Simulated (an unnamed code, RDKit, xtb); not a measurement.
# Si2NH7O2: ranking a sample of isomers, part 2 of 2

A sample of isomers of Si2NH7O2 is drawn. Aim: find which of them has the lowest free energy at 298.15 K, then its properties. The sample is small against all isomers, and the most stable one of this formula need not be in it.

xtb, the unnamed code and PySCF; isolated molecules.

### Step 7. Are they minima? Harmonic frequencies

The lowest few in one piece go on as finalists (c228bt drops out). In this search the thermal terms come from GFN2-xTB at its own nearest minimum. The first, c228b:

File start.xyz:

```xyz
12
c228b
N     -1.152582    -0.768212     0.880318
O      1.269272     0.445240     0.817866
O     -0.850183     2.036849     0.307214
Si    -0.337354     0.736567     1.215041
Si    -0.439057    -2.126109     0.024526
H      1.709201    -0.264874     1.317400
H     -0.568019     1.172625     2.625124
H     -0.774484     1.918455    -0.656238
H     -2.127075    -0.876488     1.176465
H     -0.051388    -1.800538    -1.393575
H      0.800037    -2.637688     0.717796
H     -1.462058    -3.228328     0.004661
```

Command:

```sh
$ xtb start.xyz --gfn 2 --ohess tight
```

Standard output (excerpt; [...] marks lines left out):

```text
* xtb version 6.7.1
[...]
          :  # basis functions                  39          :
[...]
          :  # electrons                        32          :
[...]
          :  Hamiltonian                  GFN2-xTB          :
[...]
          :  net charge                          0          :
          :  unpaired electrons                  0          :
[...]
   *** convergence criteria satisfied after 13 iterations ***
[...]
   *** GEOMETRY OPTIMIZATION CONVERGED AFTER 32 ITERATIONS ***
[...]
   *** convergence criteria satisfied after 3 iterations ***
[...]
         ::                     SUMMARY                     ::
         :::::::::::::::::::::::::::::::::::::::::::::::::::::
         :: total energy             -18.231319153530 Eh    ::
         :: gradient norm              0.000337641623 Eh/a0 ::
         :: HOMO-LUMO gap              5.420522995376 eV    ::
         ::.................................................::
         :: SCC energy               -18.381664627256 Eh    ::
         :: -> isotropic ES            0.088322146758 Eh    ::
         :: -> anisotropic ES          0.002693827137 Eh    ::
         :: -> anisotropic XC          0.000868409616 Eh    ::
         :: -> dispersion             -0.007955215839 Eh    ::
         :: repulsion energy           0.150345473727 Eh    ::
         :: add. restraining           0.000000000000 Eh    ::
         :: total charge              -0.000000000000 e     ::
         :::::::::::::::::::::::::::::::::::::::::::::::::::::
[...]
        16        2.0000           -0.3754067             -10.2153 (HOMO)
        17                         -0.1762062              -4.7948 (LUMO)
[...]
molecular dipole:
                 x           y           z       tot (Debye)
 q only:        0.159      -0.341      -0.158
   full:        0.136      -0.420      -0.307       1.367
molecular quadrupole (traceless):
[...]
          | TOTAL ENERGY              -18.231319153532 Eh   |
          | TOTAL ENTHALPY            -18.145929484489 Eh   |
          | TOTAL FREE ENERGY         -18.189677360609 Eh   |
          | GRADIENT NORM               0.000337638470 Eh/α |
[...]
```

### Step 8. Zero-point energy and free-energy terms

As xtb prints them, at 298.15 K, with its own treatment of low modes:

| label | SMILES | spin | lowest mode (cm⁻¹) | zero-point (kcal/mol) | G − E (kcal/mol) |
| --- | --- | --- | --- | --- | --- |
| c228b | O[SiH](O)N[SiH3] | singlet | 28 | 47.2 | 26.1 |
| c617d | O[SiH2]N[SiH2]O | singlet | 60 | 47.8 | 27.2 |

### Step 9. Energies at the top level

Single points at CCSD(T)/def2-SVP + MP2/def2-TZVPP - MP2/def2-SVP on the refined geometries decide the order.

c228b, CCSD(T)/def2-SVP:

File input.yaml:

```yaml
crystal:
  periodic: [false, false, false]
  atoms:
    - {symbol: N, position_ang: [-1.152582, -0.768212, 0.880318]}
    - {symbol: O, position_ang: [1.269272, 0.445240, 0.817866]}
    - {symbol: O, position_ang: [-0.850183, 2.036849, 0.307214]}
    - {symbol: Si, position_ang: [-0.337354, 0.736567, 1.215041]}
    - {symbol: Si, position_ang: [-0.439057, -2.126109, 0.024526]}
    - {symbol: H, position_ang: [1.709201, -0.264874, 1.317400]}
    - {symbol: H, position_ang: [-0.568019, 1.172625, 2.625124]}
    - {symbol: H, position_ang: [-0.774484, 1.918455, -0.656238]}
    - {symbol: H, position_ang: [-2.127075, -0.876488, 1.176465]}
    - {symbol: H, position_ang: [-0.051388, -1.800538, -1.393575]}
    - {symbol: H, position_ang: [0.800037, -2.637688, 0.717796]}
    - {symbol: H, position_ang: [-1.462058, -3.228328, 0.004661]}
basis:
  gaussian: {orbitals: def2-SVP}
correlation: {method: ccsd_t, frozen_orbitals: {H: 0, "N": 1, O: 1, Si: 5}}
```

Command:

```sh
$ dft run input.yaml --threads 2 --pin off --max-ram 5220MiB --events-out events.jsonl --progress --plain --runs-dir runs
```

Standard output (excerpt; [...] marks lines left out):

```text
Warning: RAYON_NUM_THREADS=2 ignored (pool sized by the plan → 2); use --threads N
Functional definition: HF
  name "HF"
[...]
1094 factors; integrals over basis functions are off by at most 1.1e-3 eV
[...]
mean field -21385.92026164 eV, -785.9180737179 hartree, gradient 1.7e-6 eV, S^2 0.000000; 0 other end points of the search recorded, 0 dependent functions left out
13 core orbitals not correlated: weight in the atoms' cores, before any rotation towards them, 1.000 or more for the frozen orbitals, at most 0.000 for the correlated occupied ones
reference -21385.92026164 eV, -785.9180737179 hartree; 16, 16 occupied and 84, 84 virtual orbitals, 1094 factors
second order -20.16276867 eV of doubles, -0.00000000 eV of singles
cycle   1  -20.81302460 eV  change   -6.5e-1 eV  update   1.0e-1
[...]
cycle   9  -21.46894525 eV  change   -9.2e-7 eV  update   1.3e-5
perturbative correction -0.49197304 eV, -0.0180796756 hartree
Total energy: -21407.88117993 eV, -786.7251225792 hartree
```

Wall time 14 s (2 threads of Intel Xeon at 2.70GHz, shared host); peak memory 0.55 GiB.

### Step 10. c228b at MP2/def2-TZVPP

File input.yaml:

```yaml
crystal:
  periodic: [false, false, false]
  atoms:
    - symbol: "N"
      position_ang: [-1.152582, -0.768212, 0.880318]
    - symbol: O
      position_ang: [1.269272, 0.445240, 0.817866]
    - symbol: O
      position_ang: [-0.850183, 2.036849, 0.307214]
    - symbol: Si
      position_ang: [-0.337354, 0.736567, 1.215041]
    - symbol: Si
      position_ang: [-0.439057, -2.126109, 0.024526]
    - symbol: H
      position_ang: [1.709201, -0.264874, 1.317400]
    - symbol: H
      position_ang: [-0.568019, 1.172625, 2.625124]
    - symbol: H
      position_ang: [-0.774484, 1.918455, -0.656238]
    - symbol: H
      position_ang: [-2.127075, -0.876488, 1.176465]
    - symbol: H
      position_ang: [-0.051388, -1.800538, -1.393575]
    - symbol: H
      position_ang: [0.800037, -2.637688, 0.717796]
    - symbol: H
      position_ang: [-1.462058, -3.228328, 0.004661]
basis:
  gaussian:
    orbitals: def2-TZVPP
correlation:
  method: mp2
  frozen_orbitals: {H: 0, "N": 1, O: 1, Si: 5}
```

Command:

```sh
$ dft run input.yaml --threads 2 --pin off --max-ram 5220MiB --events-out events.jsonl --progress --plain --runs-dir runs
```

Standard output:

```text
Warning: RAYON_NUM_THREADS=2 ignored (pool sized by the plan → 2); use --threads N
[... 2 set-up lines as earlier in the session ...]
  exchange = exact_x
  correlation = 0
1622 factors; integrals over basis functions are off by at most 1.0e-3 eV
mean field evaluation 1: about -21392.6995 eV, gradient 5.6e1 eV
mean field evaluation 2: about -21392.9731 eV, gradient 5.6e1 eV
mean field evaluation 4: about -21398.9412 eV, gradient 3.8e0 eV
mean field evaluation 8: about -21399.0140 eV, gradient 2.9e-1 eV
mean field -21399.01423422 eV, -786.3992683348 hartree, gradient 2.9e-6 eV, S^2 0.000000; 0 other end points of the search recorded, 0 dependent functions left out
13 core orbitals not correlated: weight in the atoms' cores, before any rotation towards them, 1.000 or more for the frozen orbitals, at most 0.000 for the correlated occupied ones
reference -21399.01423422 eV, -786.3992683348 hartree; 16, 16 occupied and 246, 246 virtual orbitals, 1622 factors
second order -25.69416919 eV of doubles, -0.00000000 eV of singles
Total energy: -21424.70840341 eV, -787.3435116363 hartree
```

It took 11 s on 2 threads of Intel Xeon at 2.70GHz, shared host; peak memory 0.72 GiB.

### Step 11. c617d at CCSD(T)/def2-SVP

File input.yaml:

```yaml
crystal:
  periodic: [false, false, false]
  atoms:
    - {symbol: N, position_ang: [-0.591020, 0.270526, -0.160309]}
    - {symbol: O, position_ang: [1.123247, -0.562636, 1.930708]}
    - {symbol: O, position_ang: [-1.085106, -2.157372, 1.028565]}
    - {symbol: Si, position_ang: [0.137445, 0.709248, 1.361701]}
    - {symbol: Si, position_ang: [-1.367153, -1.298159, -0.379421]}
    - {symbol: H, position_ang: [1.929185, -0.705248, 1.401550]}
    - {symbol: H, position_ang: [-0.846222, 0.869396, 2.473448]}
    - {symbol: H, position_ang: [0.934479, 1.963721, 1.128765]}
    - {symbol: H, position_ang: [-0.335542, 0.819837, -0.985819]}
    - {symbol: H, position_ang: [-2.858564, -1.234403, -0.531887]}
    - {symbol: H, position_ang: [-0.784979, -1.917790, -1.627501]}
    - {symbol: H, position_ang: [-0.209926, -1.966880, 1.437319]}
basis:
  gaussian: {orbitals: def2-SVP}
correlation: {method: ccsd_t, frozen_orbitals: {H: 0, "N": 1, O: 1, Si: 5}}
```

Command:

```sh
$ dft run input.yaml --threads 2 --pin off --max-ram 5220MiB --events-out events.jsonl --progress --plain --runs-dir runs
```

Standard output (excerpt; [...] marks lines left out):

```text
Warning: RAYON_NUM_THREADS=2 ignored (pool sized by the plan → 2); use --threads N
[... 2 set-up lines as earlier in the session ...]
[...]
1092 factors; integrals over basis functions are off by at most 1.1e-3 eV
[...]
mean field -21385.74369632 eV, -785.9115850621 hartree, gradient 2.6e-6 eV, S^2 0.000000; 0 other end points of the search recorded, 0 dependent functions left out
13 core orbitals not correlated: weight in the atoms' cores, before any rotation towards them, 1.000 or more for the frozen orbitals, at most 0.000 for the correlated occupied ones
reference -21385.74369632 eV, -785.9115850621 hartree; 16, 16 occupied and 84, 84 virtual orbitals, 1092 factors
second order -20.24748251 eV of doubles, -0.00000000 eV of singles
cycle   1  -20.86428637 eV  change   -6.2e-1 eV  update   1.0e-1
[...]
cycle   9  -21.53255682 eV  change   -1.2e-5 eV  update   2.0e-5
perturbative correction -0.50649263 eV, -0.0186132607 hartree
Total energy: -21407.78274577 eV, -786.7215051907 hartree
```

Run time: 14 s. Hardware: 2 threads of Intel Xeon at 2.70GHz, shared host; peak memory 0.56 GiB.

### Step 12. The ranking

Energies in kcal/mol from c228b; G adds the thermal terms to the CCSD(T)/def2-SVP + MP2/def2-TZVPP - MP2/def2-SVP energy. The columns left of the relaxed level are at the tight-binding geometries.

| label | SMILES | spin | GFN2-xTB | HF/STO-3G | r2SCAN-D4/def2-SVP | PBE-D3(BJ)/def2-SVP | HF/def2-SVP | MP2/def2-SVP | CCSD(T)/def2-SVP + MP2/def2-TZVPP - MP2/def2-SVP | G | share at equilibrium | T1 |
| --- | --- | --- | --- | --- | --- | --- | --- | --- | --- | --- | --- | --- |
| c228b | O[SiH](O)N[SiH3] | singlet | 0.0 | 0.0 | 0.0 | 0.0 | 0.0 | 0.0 | 0.0 | 0.0 | 99.9 % | 0.012 |
| c617d | O[SiH2]N[SiH2]O | singlet | -4.0 | 5.4 | 3.9 | 1.1 | 4.1 | 2.1 | 3.1 | 4.2 | 0.1 % | 0.012 |

Lowest found: c228b, `O[SiH](O)N[SiH3]`, a singlet. Bond lengths: N1–Si4 1.744 Å, O2–Si4 1.680 Å, O3–Si4 1.667 Å, N1–Si5 1.757 Å, O2–H6 0.973 Å, Si4–H7 1.494 Å, O3–H8 0.974 Å, N1–H9 1.024 Å, Si5–H10 1.506 Å, Si5–H11 1.509 Å, Si5–H12 1.504 Å. Some angles: N1–Si4–O2 104.6°, N1–Si4–O3 115.1°, O2–Si4–O3 107.5°, Si4–N1–Si5 124.8°, N1–Si4–H7 111.2°, O2–Si4–H7 114.9°, O3–Si4–H7 103.8°, Si4–N1–H9 118.7°, Si5–N1–H9 116.5°, Si4–O2–H6 115.9°.

```xyz
12

N    -1.1526   -0.7682    0.8803
O     1.2693    0.4452    0.8179
O    -0.8502    2.0368    0.3072
Si   -0.3374    0.7366    1.2150
Si   -0.4391   -2.1261    0.0245
H     1.7092   -0.2649    1.3174
H    -0.5680    1.1726    2.6251
H    -0.7745    1.9185   -0.6562
H    -2.1271   -0.8765    1.1765
H    -0.0514   -1.8005   -1.3936
H     0.8000   -2.6377    0.7178
H    -1.4621   -3.2283    0.0047
```

### Step 13. Summary of results

What follows sums up all 2 parts.

| quantity | value |
| --- | --- |
| lowest structure found | O[SiH](O)N[SiH3], singlet |
| next finalist | O[SiH2]N[SiH2]O, singlet, 4.2 kcal/mol higher in G |
| share at equilibrium, among the finalists | 99.9 % |
| funnel | 10 starts, 10 minima at GFN2-xTB, 6 screening runs, 3 relaxed, 2 ranked |

What this shows: The search ends on `O[SiH](O)N[SiH3]`. Among the finalists first place is clear (4.2 kcal/mol); structures outside the list aren't covered. HF/STO-3G, r2SCAN-D4/def2-SVP, PBE-D3(BJ)/def2-SVP, HF/def2-SVP and MP2/def2-SVP already put its bonding pattern lowest among the structures in one piece; GFN2-xTB favours the singlet O[SiH2]N[SiH2]O. 2 minima inside the window were never screened. The search is not exhaustive (a finite list of starts, one conformer a finalist), so a lower isomer can't be ruled out. Only 3 drawn patterns were tried, so whole families of isomers are missing, and the result ranks this sample alone. The lowest isomer need not be the one that is made and kept in a bottle, which depends on barriers.
